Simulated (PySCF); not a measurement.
# C₆H₁₆N+: runs on many settings, part 3 of 3

PySCF 2.14.0. Atoms count from 0. The steps go on from the part before.

### 6 Shielding tensors: PBE0/def2-SVP

Job settings and geometry (Å):

```
{"job": {"kind": "nmr", "xc": "PBE0", "basis": "def2-SVP", "pop": false, "scf": {"max_cycle": 65}}, "charge": 3, "multiplicity": 1}
C      2.967118     0.205400    -0.062376
C      1.516782     0.597833    -0.323394
C      0.573397    -0.489570     0.198061
C     -0.923023    -0.203602     0.050783
C     -1.334982     0.151028    -1.369177
C     -1.753200    -1.356598     0.595720
N     -1.236562     1.011707     0.917739
H      3.638486     0.978345    -0.423963
H      3.209072    -0.722434    -0.573055
H      3.144745     0.068220     1.001368
H      1.328865     1.557926     0.169441
H      1.378317     0.733784    -1.395686
H      0.790979    -1.413048    -0.338952
H      0.798365    -0.678316     1.250933
H     -0.881936     1.080853    -1.702237
H     -2.415819     0.238408    -1.451014
H     -1.017741    -0.633350    -2.049470
H     -1.464835    -1.609919     1.613349
H     -2.815754    -1.125598     0.576335
H     -1.601006    -2.239948    -0.016822
H     -2.210060     1.307428     0.780895
H     -1.090466     0.788071     1.909392
H     -0.605495     1.780365     0.652210
```

With the program's defaults for keys left out, this is: GIAO PBE0/def2-SVP NMR shielding, non-relativistic, gas phase.

Standard output:

```text
final grid: 164192 points
cycle   1  E = -290.7293742260  dE =  2.191e+00  |g| = 7.134e-01  |ddm| = 4.394e+00
cycle   2  E = -290.0224387852  dE =  7.069e-01  |g| = 1.615e+00  |ddm| = 2.824e+00
cycle   3  E = -290.6271957435  dE = -6.048e-01  |g| = 7.685e-01  |ddm| = 2.099e+00
cycle   4  E = -290.8488999484  dE = -2.217e-01  |g| = 3.507e-01  |ddm| = 1.310e+00
cycle   5  E = -290.8942181198  dE = -4.532e-02  |g| = 8.417e-02  |ddm| = 4.444e-01
cycle   6  E = -290.8947720333  dE = -5.539e-04  |g| = 8.648e-02  |ddm| = 1.918e-01
cycle   7  E = -290.8971700717  dE = -2.398e-03  |g| = 1.526e-02  |ddm| = 9.239e-02
cycle   8  E = -290.8973675030  dE = -1.974e-04  |g| = 1.395e-02  |ddm| = 5.174e-02
cycle   9  E = -290.8975334250  dE = -1.659e-04  |g| = 7.247e-03  |ddm| = 3.792e-02
cycle  10  E = -290.8976624859  dE = -1.291e-04  |g| = 4.479e-03  |ddm| = 5.250e-02
cycle  11  E = -290.8977247190  dE = -6.223e-05  |g| = 4.047e-03  |ddm| = 5.655e-02
cycle  12  E = -290.8977326328  dE = -7.914e-06  |g| = 1.581e-03  |ddm| = 7.061e-03
cycle  13  E = -290.8977362829  dE = -3.650e-06  |g| = 2.974e-04  |ddm| = 1.341e-02
cycle  14  E = -290.8977364742  dE = -1.913e-07  |g| = 2.314e-04  |ddm| = 2.349e-03
cycle  15  E = -290.8977365121  dE = -3.783e-08  |g| = 2.288e-04  |ddm| = 9.277e-04
cycle  16  E = -290.8977365668  dE = -5.476e-08  |g| = 9.703e-05  |ddm| = 7.872e-04
cycle  17  E = -290.8977366009  dE = -3.411e-08  |g| = 7.497e-05  |ddm| = 1.010e-03
cycle  18  E = -290.8977366107  dE = -9.735e-09  |g| = 4.600e-05  |ddm| = 4.855e-04
cycle  19  E = -290.8977366147  dE = -4.035e-09  |g| = 2.607e-05  |ddm| = 3.687e-04
cycle  20  E = -290.8977366157  dE = -1.018e-09  |g| = 9.583e-06  |ddm| = 1.609e-04
cycle  21  E = -290.8977366159  dE = -2.019e-10  |g| = 5.407e-06  |ddm| = 7.523e-05
converged SCF energy = -290.8977366159

GIAO shielding tensors (ppm)
atom      isotropic    diamagn.    paramagn.     s11        s22        s33       span
  0 C     4608.309     252.592    4355.717    107.859   4183.235   9533.831   9425.972
  1 C     4815.068     258.680    4556.389     83.589   3389.958  10971.658  10888.069
  2 C     4742.739     260.683    4482.056    124.753   1878.024  12225.439  12100.686
  3 C     5286.763     263.940    5022.824   -113.222     14.335  15959.178  16072.400
  4 C     3376.343     252.322    3124.021   -213.664    121.534  10221.160  10434.824
  5 C     4104.631     243.576    3861.055  -1028.200    144.471  13197.621  14225.821
  6 N      419.690     320.429      99.261    169.778    259.368    829.925    660.147
  7 H       37.673      21.146      16.527   -142.890     -1.479    257.388    400.278
  8 H      159.897      27.210     132.687    -20.738     17.263    483.166    503.904
  9 H       75.760      24.239      51.521   -111.012     13.258    325.035    436.047
 10 H      223.356      33.084     190.272     -3.293     35.232    638.130    641.423
 11 H       45.574      31.616      13.958   -156.664     16.221    277.165    433.829
 12 H      236.476      35.085     201.391    -38.206     22.564    725.070    763.276
 13 H        7.232      35.748     -28.516   -182.662     14.766    189.592    372.255
 14 H       53.250      30.754      22.496   -106.198     61.421    204.527    310.724
 15 H      -27.153      27.527     -54.680   -135.537     21.239     32.838    168.375
 16 H      224.358      30.383     193.975    -11.588     30.852    653.810    665.398
 17 H      -28.691      28.196     -56.887   -131.847     12.453     33.322    165.169
 18 H      -26.960      26.063     -53.023   -186.921     23.872     82.170    269.091
 19 H      305.293      26.787     278.505     19.202     25.471    871.205    852.002
 20 H       66.636      28.429      38.206     -0.836     19.234    181.509    182.345
 21 H       77.734      30.775      46.959     -0.967     23.558    210.612    211.579
 22 H      100.326      33.207      67.119      6.397     40.982    253.599    247.202
```

Run time: 61 s. Hardware: 1 thread of Arm Neoverse N1, shared host; peak memory 0.82 GiB.

It converged, yet the result is unsound: the charge was changed to 3, at the geometry of the original.

### 7 Run by run: spin-spin couplings

Couplings (Hz), each a mean over the pairs like the one named, with basis size and wall time:

| run | C2–H12 | C4–H14 | C0–H7 | C1–H10 | N6–H20 | C2–C3 | C3–C4 | functions | time |
| --- | --- | --- | --- | --- | --- | --- | --- | --- | --- |
| revPBE/6-31G* | 147.7 | 142.1 | 141.3 | 141.1 | -72.3 | 48.3 | 47.3 | 130 | 54 s |
| wB97X/6-311G** | 111.3 | 111.0 | 110.8 | 106.4 | -67.3 | 30.8 | 32.3 | 222 | 2.4 min |

### 8 Summary of results

The summary covers parts 1 to 3.

```
                                     quantity                                            value
largest coupling of the table (revPBE/6-31G*)                         ¹J(C,H) C2–H12, 147.7 Hz
                 lowest singlet (B97-2/3-21G)                      8.65 eV (143 nm), f = 0.000
     brightest single state of those computed                    state 12, 10.58 eV, f = 0.067
                               lowest triplet                                          8.60 eV
     range of J(C2,H12), mean over like pairs                                111.3 to 147.7 Hz
                property runs in this session  5, of which 1 failed and 1 gave unsound results
```

In words: Single values in the summary come from the first run of each kind that ended normally (revPBE/6-31G*; B97-2/3-21G), which need not be the best level. In the run at revPBE/6-31G*, the largest coupling of the table is C2–H12 (mean over like pairs), 147.7 Hz, of which the Fermi-contact term gives 146.2 Hz. Couplings across rotatable bonds belong to this one conformer; where others are populated, the observed values are averages, and the simulated multiplets take (2 J gauche + J anti)/3 across rotating chain bonds. The lowest singlet, at 8.65 eV, is HOMO→LUMO 0.95 and is dark; of the 25 states computed, the strongest absorption comes from state 12 at 10.58 eV. The lowest triplet lies 0.05 eV below the lowest singlet (triplets in Tamm-Dancoff, singlets in full TDDFT). The basis of B97-2/3-21G has no diffuse functions, so Rydberg states are missing and the high states are unreliable. The coupling C2–H12, as a mean over pairs of its kind, runs from 111.3 Hz (wB97X/6-311G**) to 147.7 Hz (revPBE/6-31G*). Couplings from bases without tight functions are rough.
